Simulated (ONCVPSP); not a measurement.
# An ONCV potential for lead, from input to tests

Do these settings give a usable potential? It is generated, then checked for transferability, scattering, ghosts and hardness.

Program: ONCVPSP 4.0.1. Reference atom: PBE, scalar-relativistic, spherical and spin-unpolarised. All values are calculated.

### 1 Starting point

Typed settings, in words:

```json
{
 "element": "lead (Pb, Z = 82)",
 "type": "optimised norm-conserving Vanderbilt (ONCV)",
 "frozen core": "[Kr] 4d10 4f14",
 "valence charge": "22",
 "reference configuration": "5s2 5p6 5d10 6s2 6p2",
 "partial waves": "5s+6s: rc 1.45 bohr, ncon 4, nbas 9, qcut 6.5 1/bohr, 2 projectors; 5p+6p: rc 1.70 bohr, ncon 3, nbas 8, qcut 8.9 1/bohr, 2 projectors; 5d: rc 1.60 bohr, ncon 4, nbas 9, qcut 10.7 1/bohr, 1 projector; f scattering state at 0.42 Ha: rc 1.65 bohr, ncon 5, nbas 10, qcut 6 1/bohr, 2 projectors, debl 0.9 Ha",
 "local potential": "polynomial inside 1.10 bohr (lpopt 5, dvloc0 0 Ha)",
 "core correction": "Teter function fitted to the true core (icmod 2), fcfact 0.7"
}
```

An earlier all-electron run gives the scale for the radii.

All-electron outer shells of the reference configuration (PBE, scalar-relativistic, ld1.x):

```tsv
shell	level (eV)	outermost node (bohr)	outermost maximum (bohr)
4d	-402.09	0.19	0.39
5s	-144.16	0.45	0.79
4f	-132.89	–	0.35
5p	-85.83	0.49	0.88
5d	-21.18	0.52	1.07
6s	-12.04	1.01	1.95
6p	-3.50	1.18	2.67
```

### 2 Generation

Pb.dat

```
# ATOM AND REFERENCE CONFIGURATION
# atsym  z   nc   nv     iexc    psfile
  Pb 82.00   10    5        4      upf
#
#   n    l    f
    1    0    2.00
    2    0    2.00
    2    1    6.00
    3    0    2.00
    3    1    6.00
    3    2   10.00
    4    0    2.00
    4    1    6.00
    4    2   10.00
    4    3   14.00
    5    0    2.00
    5    1    6.00
    5    2   10.00
    6    0    2.00
    6    1    2.00
#
# PSEUDOPOTENTIAL AND OPTIMIZATION
# lmax
    3
#
#   l,   rc,      ep,       ncon, nbas, qcut
    0    1.45    0.00    4    9    6.50
    1    1.70    0.00    3    8    8.90
    2    1.60    0.00    4    9   10.70
    3    1.65    0.42    5   10    6.00
#
# LOCAL POTENTIAL
# lloc, lpopt,  rc(5),   dvloc0
    4    5    1.10    0.00
#
# VANDERBILT-KLEINMAN-BYLANDER PROJECTORs
# l, nproj, debl
    0    2    0.60
    1    2    3.90
    2    1    3.90
    3    2    0.90
#
# MODEL CORE CHARGE
# icmod, fcfact, rcfact
    2    0.70    0.80
#
# LOG DERIVATIVE ANALYSIS
# epsh1, epsh2, depsh
   -7.00    5.00    0.04
#
# OUTPUT GRID
# rlmax, drl
    6.00    0.01
#
# TEST CONFIGURATIONS
# ncnf
    4
# nvcnf
#   n    l    f
    5
    5    0    2.00
    5    1    6.00
    5    2   10.00
    6    0    2.00
    6    1    1.00
#
    5
    5    0    2.00
    5    1    6.00
    5    2   10.00
    6    0    2.00
    6    1    0.00
#
    5
    5    0    2.00
    5    1    6.00
    5    2   10.00
    6    0    1.00
    6    1    0.00
#
    5
    5    0    2.00
    5    1    6.00
    5    2    9.00
    6    0    2.00
    6    1    2.00
#
```

Started as:

```sh
$ oncvpsp.x < Pb.dat > Pb.out
```

What the program wrote to Pb.out (without the consistency checks and plot data):

```text
ONCVPSP  (Optimized Norm-Conservinng Vanderbilt PSeudopotential)
scalar-relativistic version 4.0.1

#   n    l    f        energy (Ha)
    1    0    2.00    -3.2390345E+03
    2    0    2.00    -5.7932867E+02
    2    1    6.00    -4.9682245E+02
    3    0    2.00    -1.3906926E+02
    3    1    6.00    -1.1541788E+02
    3    2   10.00    -9.1324673E+01
    4    0    2.00    -3.1486560E+01
    4    1    6.00    -2.3737587E+01
    4    2   10.00    -1.4776623E+01
    4    3   14.00    -4.8836788E+00
    5    0    2.00    -5.2978488E+00
    5    1    6.00    -3.1543832E+00
    5    2   10.00    -7.7824862E-01
    6    0    2.00    -4.4247095E-01
    6    1    2.00    -1.2853929E-01

Reference configufation results
  iterations    22
  all-electron total energy (Ha)   -2.08819075D+04

Begin loop to  construct optimized pseudo wave functions
and semi-local pseudopoentials for all angular momenta

Calculating optimized projector #   1

 for l=   0

    Fraction of norm inside rc  0.972097
    Optimizing pswf for qcut=   6.50 a_B^-1,  ecut=  21.15 Ha
    Residual kinetic energy error=  4.48D-04 Ha

    Energy error per electron        Cutoff
         Ha          eV             Ha
         0.01000     0.27211        8.92
         0.00100     0.02721       18.99
         0.00010     0.00272       78.34
         0.00001     0.00027      119.11

Calculating optimized projector #   2

 for l=   0

    Fraction of norm inside rc  0.109202
    Optimizing pswf for qcut=   6.50 a_B^-1,  ecut=  21.15 Ha
    Residual kinetic energy error=  8.86D-04 Ha

    Energy error per electron        Cutoff
         Ha          eV             Ha
         0.01000     0.27211        9.43
         0.00100     0.02721       20.79
         0.00010     0.00272       82.30
         0.00001     0.00027      142.95

Calculating optimized projector #   1

 for l=   1

    Fraction of norm inside rc  0.971019
    Optimizing pswf for qcut=   8.89 a_B^-1,  ecut=  39.55 Ha
    Residual kinetic energy error=  3.41D-08 Ha

    Energy error per electron        Cutoff
         Ha          eV             Ha
         0.01000     0.27211       15.22
         0.00100     0.02721       18.75
         0.00010     0.00272       21.76
         0.00001     0.00027       24.29

Calculating optimized projector #   2

 for l=   1

    Fraction of norm inside rc  0.057392
    Optimizing pswf for qcut=   8.89 a_B^-1,  ecut=  39.55 Ha
    Residual kinetic energy error=  4.87D-08 Ha

    Energy error per electron        Cutoff
         Ha          eV             Ha
         0.01000     0.27211       11.05
         0.00100     0.02721       15.05
         0.00010     0.00272       18.19
         0.00001     0.00027       28.03

Calculating optimized projector #   1

 for l=   2

    Fraction of norm inside rc  0.762846
    Optimizing pswf for qcut=  10.70 a_B^-1,  ecut=  57.21 Ha
    Residual kinetic energy error=  4.21D-09 Ha

    Energy error per electron        Cutoff
         Ha          eV             Ha
         0.01000     0.27211       20.78
         0.00100     0.02721       26.50
         0.00010     0.00272       31.62
         0.00001     0.00027       36.00

   Wellstate for l =  3  n =  5
     eigenvalue =   0.4200
     asymptotic potential =   0.9200
     half-point radius =  6.5907

   Wellstate for l =  3  n =  6
     eigenvalue =   1.3200
     asymptotic potential =   1.8200
     half-point radius =  4.5364

Calculating optimized projector #   1

 for l=   3

    Fraction of norm inside rc  0.019349
    Optimizing pswf for qcut=   5.99 a_B^-1,  ecut=  17.94 Ha
    Residual kinetic energy error=  3.39D-04 Ha

    Energy error per electron        Cutoff
         Ha          eV             Ha
         0.01000     0.27211        7.40
         0.00100     0.02721       14.72
         0.00010     0.00272       32.44
         0.00001     0.00027      136.80

Calculating optimized projector #   2

 for l=   3

    Fraction of norm inside rc  0.175279
    Optimizing pswf for qcut=   5.99 a_B^-1,  ecut=  17.94 Ha
    Residual kinetic energy error=  6.60D-03 Ha

    Energy error per electron        Cutoff
         Ha          eV             Ha
         0.01000     0.27211       16.68
         0.00100     0.02721       23.16
         0.00010     0.00272       63.66
         0.00001     0.00027      178.07

Construct Vanderbilt / Kleinmman-Bylander projectors

B matrix Hermiticity error, ll=   0
   1   2    1.1908E-03

  Orthonormal projector coefficients  1.4863E+01  3.1414E+00

B matrix Hermiticity error, ll=   1
   1   2    4.1455E-04

  Orthonormal projector coefficients  9.6990E+00  1.4981E+00

B matrix Hermiticity error, ll=   3
   1   2    1.6659E-05

  Orthonormal projector coefficients -4.4335E+02  3.8937E+00

Model core correction analysis
  based on d2Exc/dn_idn_j

d2excae - all-electron derivatives

   -3.133266D-02   -2.694510D-02   -1.582509D-02   -2.160550D-03
   -1.057068D-03
   -2.694516D-02   -2.624638D-02   -1.875850D-02   -2.895674D-03
   -1.066336D-03
   -1.582516D-02   -1.875854D-02   -1.948456D-02   -8.700661D-03
   -3.283317D-03
   -2.160511D-03   -2.895529D-03   -8.700208D-03   -2.307774D-02
   -1.701711D-02
   -1.057075D-03   -1.066297D-03   -3.282864D-03   -1.701558D-02
   -2.264537D-02

d2excps - pseudofunction derivatives with no core correction

   -5.511886D-02   -3.580035D-02   -1.798991D-02   -5.127994D-03
   -1.688845D-03
   -3.580148D-02   -3.230253D-02   -2.095492D-02   -3.870271D-03
   -1.480633D-03
   -1.798990D-02   -2.095506D-02   -2.072559D-02   -8.904978D-03
   -3.419606D-03
   -5.130370D-03   -3.870169D-03   -8.904521D-03   -2.343864D-02
   -1.708423D-02
   -1.688980D-03   -1.480614D-03   -3.419152D-03   -1.708271D-02
   -2.267221D-02

rms 2nd derivative error    5.659680E-03

amplitude prefactor, scale prefactor
   17.9351    1.0963

d2excps - pseudofunction derivatives with core correction

   -2.502070D-02   -2.317882D-02   -1.477372D-02   -1.784005D-03
   -8.551622D-04
   -2.317876D-02   -2.484163D-02   -1.892220D-02   -2.635567D-03
   -9.886329D-04
   -1.477371D-02   -1.892222D-02   -2.033271D-02   -8.596349D-03
   -3.268110D-03
   -1.783951D-03   -2.635417D-03   -8.595892D-03   -2.305255D-02
   -1.700284D-02
   -8.551592D-04   -9.885913D-04   -3.267657D-03   -1.700132D-02
   -2.264137D-02

rms 2nd derivative error    1.717026E-03

Pseudoatom total energy -196.022838

Diagnostic tests using Vanderbilt-Kleinman-Bylander pseudopotentials
  1 or more projectors used as specified by nproj input data

   l    rcore       rmatch      e in        delta e   norm test  slope test

   0   1.4553795   1.4995679  -5.2978488   0.0000078   1.0003351   1.0003073
   0   1.4553795   1.4995679  -0.4424710   0.0000096   1.0000697   1.0000553

   1   1.7002929   1.7519175  -3.1543832   0.0000046   1.0002674   1.0002569
   1   1.7002929   1.7519175  -0.1285393   0.0000063   1.0000568   1.0000345

   2   1.6015627   1.6501896  -0.7782486  -0.0000067   0.9999962   1.0000131

   3   1.6501896   1.7002929   0.4200000   0.0000349   1.0001373   1.0001373
   3   1.6501896   1.7002929   1.3200000   0.0000422   1.0001566   1.0001566

 Testing for bound ghosts
   n   l    E NL Schr. Eq   E Basis Diag.   E Cutoff

   1   0       -5.297841       -5.297840    166.05
   2   0       -0.442461       -0.410625    166.05

   2   1       -3.154379       -3.154379    105.66
   3   1       -0.128533       -0.069524    105.66

   3   2       -0.778255       -0.777944    134.54

       3                     -335.874763    223.10  WARNING - GHOST(-)

 Testing for highly-localized positive-energy ghosts
       l    <radius>/rc     E Basis Diag.   E Cutoff

       0        0.801201        4.738428    166.05  WARNING - GHOST(+)

       3        0.828115       53.510923    223.10  WARNING - GHOST(+)

       3        0.967818       90.739195    223.10  WARNING - GHOST(+)

Test configuration 0

   n   l     f        eae           eps        diff
   1   0  2.0000-3239.03445423
   2   0  2.0000 -579.32866961
   2   1  6.0000 -496.82245232
   3   0  2.0000 -139.06925552
   3   1  6.0000 -115.41787571
   3   2 10.0000  -91.32467310
   4   0  2.0000  -31.48655995
   4   1  6.0000  -23.73758743
   4   2 10.0000  -14.77662339
   4   3 14.0000   -4.88367876
   5   0  2.0000   -5.29784881   -5.29784103    7.78D-06
   5   1  6.0000   -3.15438321   -3.15437865    4.57D-06
   5   2 10.0000   -0.77824862   -0.77825530   -6.68D-06
   6   0  2.0000   -0.44247095   -0.44246134    9.62D-06
   6   1  2.0000   -0.12853929   -0.12853295    6.34D-06

    Total energies and differences
      AE_ref= -2.08819075D+04  AE_tst= -2.08819075D+04  dif=  0.00D+00
      PS_ref= -1.96022838D+02  PS_tst= -1.96022838D+02  dif=  2.16D-12
      PSP excitation error= -2.16D-12

Test configuration 1

   n   l     f        eae           eps        diff
   1   0  2.0000-3239.31894274
   2   0  2.0000 -579.61223514
   2   1  6.0000 -497.10609266
   3   0  2.0000 -139.35262244
   3   1  6.0000 -115.70125137
   3   2 10.0000  -91.60800694
   4   0  2.0000  -31.76984434
   4   1  6.0000  -24.02086295
   4   2 10.0000  -15.05986909
   4   3 14.0000   -5.16689211
   5   0  2.0000   -5.58083460   -5.58104966   -2.15D-04
   5   1  6.0000   -3.43752466   -3.43762645   -1.02D-04
   5   2 10.0000   -1.06031038   -1.06030908    1.30D-06
   6   0  2.0000   -0.70661687   -0.70660672    1.01D-05
   6   1  1.0000   -0.36222222   -0.36221460    7.61D-06

    Total energies and differences
      AE_ref= -2.08819075D+04  AE_tst= -2.08816658D+04  dif=  2.42D-01
      PS_ref= -1.96022838D+02  PS_tst= -1.95781081D+02  dif=  2.42D-01
      PSP excitation error= -1.03D-04

Test configuration 2

   n   l     f        eae           eps        diff
   1   0  2.0000-3239.65592507
   2   0  2.0000 -579.94728826
   2   1  6.0000 -497.44129063
   3   0  2.0000 -139.68721944
   3   1  6.0000 -116.03586365
   3   2 10.0000  -91.94254402
   4   0  2.0000  -32.10419988
   4   1  6.0000  -24.35518634
   4   2 10.0000  -15.39411758
   4   3 14.0000   -5.50105429
   5   0  2.0000   -5.91422626   -5.91509203   -8.66D-04
   5   1  6.0000   -3.77095058   -3.77131149   -3.61D-04
   5   2 10.0000   -1.39084196   -1.39081004    3.19D-05
   6   0  2.0000   -1.00851265   -1.00853397   -2.13D-05

    Total energies and differences
      AE_ref= -2.08819075D+04  AE_tst= -2.08811717D+04  dif=  7.36D-01
      PS_ref= -1.96022838D+02  PS_tst= -1.95286757D+02  dif=  7.36D-01
      PSP excitation error= -3.38D-04

Test configuration 3

   n   l     f        eae           eps        diff
   1   0  2.0000-3240.10002336
   2   0  2.0000 -580.38714100
   2   1  6.0000 -497.88124369
   3   0  2.0000 -140.12685362
   3   1  6.0000 -116.47550149
   3   2 10.0000  -92.38198669
   4   0  2.0000  -32.54357021
   4   1  6.0000  -24.79442974
   4   2 10.0000  -15.83313271
   4   3 14.0000   -5.93987984
   5   0  2.0000   -6.35113799   -6.35580524   -4.67D-03
   5   1  6.0000   -4.20697571   -4.20827784   -1.30D-03
   5   2 10.0000   -1.81672019   -1.81641510    3.05D-04
   6   0  1.0000   -1.37769866   -1.37821568   -5.17D-04

    Total energies and differences
      AE_ref= -2.08819075D+04  AE_tst= -2.08799807D+04  dif=  1.93D+00
      PS_ref= -1.96022838D+02  PS_tst= -1.94095011D+02  dif=  1.93D+00
      PSP excitation error= -1.02D-03

Test configuration 4

   n   l     f        eae           eps        diff
   1   0  2.0000-3239.54957850
   2   0  2.0000 -579.84933343
   2   1  6.0000 -497.34301449
   3   0  2.0000 -139.58640151
   3   1  6.0000 -115.93496710
   3   2 10.0000  -91.84263098
   4   0  2.0000  -32.00053905
   4   1  6.0000  -24.25129003
   4   2 10.0000  -15.29021116
   4   3 14.0000   -5.39646270
   5   0  2.0000   -5.79696752   -5.79374350    3.22D-03
   5   1  6.0000   -3.64211405   -3.64131285    8.01D-04
   5   2  9.0000   -1.23099591   -1.23085809    1.38D-04
   6   0  2.0000   -0.79233867   -0.79196947    3.69D-04
   6   1  2.0000   -0.41566433   -0.41561875    4.56D-05

    Total energies and differences
      AE_ref= -2.08819075D+04  AE_tst= -2.08809093D+04  dif=  9.98D-01
      PS_ref= -1.96022838D+02  PS_tst= -1.95024391D+02  dif=  9.98D-01
      PSP excitation error= -2.40D-04
```

It took 7.6 s on 1 thread of Intel Xeon Platinum 8375C at 2.90GHz, shared host.

Partial waves on a coarse radial grid (AE all-electron, PS pseudo):

```tsv
r (bohr)	5d AE	5d PS	5s AE	5s PS
0.085	0.3209	0.0026	0.1499	0.1985
0.170	0.0766	0.0200	0.2748	0.3919
0.255	-0.3649	0.0636	-0.5686	0.5735
0.340	-0.4922	0.1390	-0.6830	0.7365
0.425	-0.3340	0.2449	-0.1916	0.8749
0.510	-0.0465	0.3737	0.4272	0.9845
0.595	0.2575	0.5132	0.9128	1.0621
0.680	0.5203	0.6499	1.1971	1.1047
0.765	0.7210	0.7708	1.3026	1.1103
0.850	0.8587	0.8668	1.2816	1.0807
0.935	0.9408	0.9324	1.1830	1.0208
1.020	0.9782	0.9670	1.0456	0.9379
1.105	0.9817	0.9732	0.8962	0.8383
1.190	0.9609	0.9560	0.7508	0.7276
1.275	0.9237	0.9215	0.6182	0.6124
1.360	0.8759	0.8752	0.5023	0.5017
1.445	0.8221	0.8219	0.4039	0.4038
1.530	0.7654	0.7654	0.3221	0.3220
1.615	0.7082	0.7082	0.2552	0.2551
1.700	0.6521	0.6521	0.2010	0.2009
1.785	0.5980	0.5980	0.1576	0.1575
1.870	0.5467	0.5467	0.1231	0.1231
1.955	0.4985	0.4985	0.0959	0.0958
2.040	0.4536	0.4536	0.0745	0.0744
2.125	0.4120	0.4120	0.0577	0.0577
2.210	0.3737	0.3737	0.0446	0.0446
```

Densities times 4π (e/bohr³); a dash where the program caps the true core:

```tsv
r (bohr)	pseudo valence	true core	model core
0.085	13.14	–	484.4
0.255	17.68	–	361
0.425	24.12	463.7	196.9
0.595	28.22	99.91	75.33
0.765	26.77	18.5	18.49
0.935	20.75	3.621	2.335
1.105	13.71	0.7783	0.06156
1.275	8.205	0.1811	0.008849
1.445	4.768	0.04466	0.003752
1.615	2.838	0.01152	7.299e-05
1.785	1.766	0.003064	0.0004054
1.955	1.152	0.0008376	6.563e-06
2.125	0.7825	0.0002336	4.94e-05
```

### 3 The configuration tests of the same run

Excitation and ionisation energies from 5s2 5p6 5d10 6s2 6p2, with the error of the potential.

```tsv
valence configuration	charge	ΔE all-electron (eV)	error AE − PS (meV)
5s2 5p6 5d10 6s2 6p1	+1	6.576	-2.8
5s2 5p6 5d10 6s2 6p0	+2	20.021	-9.2
5s2 5p6 5d10 6s1 6p0	+3	52.431	-28
5s2 5p6 5d9 6s2 6p2	+1	27.163	-6.5
```

### 4 Logarithmic derivatives

Taken from the files of the generation run. The phase is arctan(r·R′/R) of the radial function R, unwrapped, with energies in Ha. A pole is an energy at which the radial function vanishes at the test radius. The pseudo phase is shifted by a multiple of π to meet the all-electron one at the reference energy. Levels narrower than the energy grid can be missing from the poles. The last column is the largest difference on the grid between −0.5 and +0.5 Ha.

| channel | radius (bohr) | reference (Ha) | poles AE | poles PS | window around the reference with phases within 0.05 rad (Ha) | largest difference near zero (rad) |
| --- | --- | --- | --- | --- | --- | --- |
| s | 1.47 | -0.44 | -4.89 | -4.89, 4.72 | below 4.1 | 0.002 |
| p | 1.72 | -0.13 | -2.88 | -2.88 | the whole range | 0.000 |
| d | 1.62 | -0.78 | 0.34 | 0.33 | below 2.4 | 0.003 |
| f | 1.67 | 0.42 | -4.88, 3.62 | 3.62 | above -4.8 | 0.000 |

Phases (rad) along the scan:

```tsv
E (Ha)	d AE	d PS	s AE	s PS
-6.96	1.356	1.356	1.159	1.159
-6.32	1.341	1.340	0.922	0.921
-5.68	1.321	1.320	-0.684	-0.685
-5.04	1.295	1.295	-1.519	-1.519
-4.40	1.261	1.260	-1.679	-1.679
-3.76	1.209	1.208	-1.760	-1.760
-3.12	1.125	1.123	-1.825	-1.825
-2.48	0.953	0.949	-1.894	-1.894
-1.84	0.456	0.450	-1.980	-1.981
-1.20	-0.748	-0.749	-2.107	-2.108
-0.56	-1.318	-1.319	-2.322	-2.322
0.08	-1.519	-1.521	-2.725	-2.726
0.72	-1.632	-1.637	-3.367	-3.372
1.36	-1.722	-1.733	-3.912	-3.922
2.00	-1.821	-1.845	-4.208	-4.221
2.64	-1.963	-2.030	-4.369	-4.386
3.28	-2.239	-2.474	-4.467	-4.491
3.92	-2.923	-3.524	-4.532	-4.572
4.56	-3.833	-4.180	-4.580	-4.668
```

### 5 Convergence and ghost test

Read off the output, the cutoffs (Ha) at which the residual kinetic energy of the hardest occupied pseudo-wave falls to 1 and 0.1 mHa per electron: 26 Ha and 82 Ha.

The program's own ghost test: GHOST(-) flagged for f at -9139.6 eV; GHOST(+) flagged for s at 128.9 eV, f at 1456.1 eV, f at 2469.1 eV.

Cutoff (Ha) at which the first wave of each channel reaches a given error (Ha per electron):

```tsv
error	s	p	d	f
1.0e-02	8.9	15.2	20.8	7.4
3.2e-03	15.7	17.0	23.7	11.2
1.0e-03	19.0	18.8	26.5	14.7
3.2e-04	28.2	20.4	29.1	18.2
1.0e-04	78.3	21.8	31.6	32.4
3.2e-05	109.5	23.0	33.8	89.0
1.0e-05	119.1	24.3	36.0	136.8
```

### 6 What came out

```
                                                quantity                                    value
  cutoffs for 1 and 0.1 mHa per electron, occupied waves                          26 Ha and 82 Ha
                                            bound ghosts                         f at -9139.62 eV
                                          GHOST(+) flags  s at 129 eV, f at 1456 eV, f at 2469 eV
                            largest test error (AE − PS)        -28 meV, for 5s2 5p6 5d10 6s1 6p0
largest phase difference near zero energy, channels read                                0.003 rad
 rms error of d²Exc/dn², without and with the model core                        5.66 and 1.72 mHa
```

In words: A bound ghost (f) makes it unfit for use: electrons can fall into a state that the atom doesn't have. The worst unpolarised test, 5s2 5p6 5d10 6s1 6p0, is off by 28 meV on 52.4 eV; by total energies transferability rates as fair. That test lies far up in energy; among those under 40 eV, nearer to bonding, the largest error is 9.2 meV. By its cutoff, 26 Ha for the looser tolerance, it is of middling hardness. The tighter tolerance needs 82 Ha, and converged work needs a cutoff nearer that. At the looser tolerance the 5d wave is the slowest; 6s needs 21 Ha. Near zero energy the phases of the channels with partial waves agree within 0.003 rad. The program also flags highly localised states, GHOST(+) (s, f). Note that the frozen 4f shell (-133 eV) lies hardly deeper, if at all, than the valence 5s shell (-144 eV).
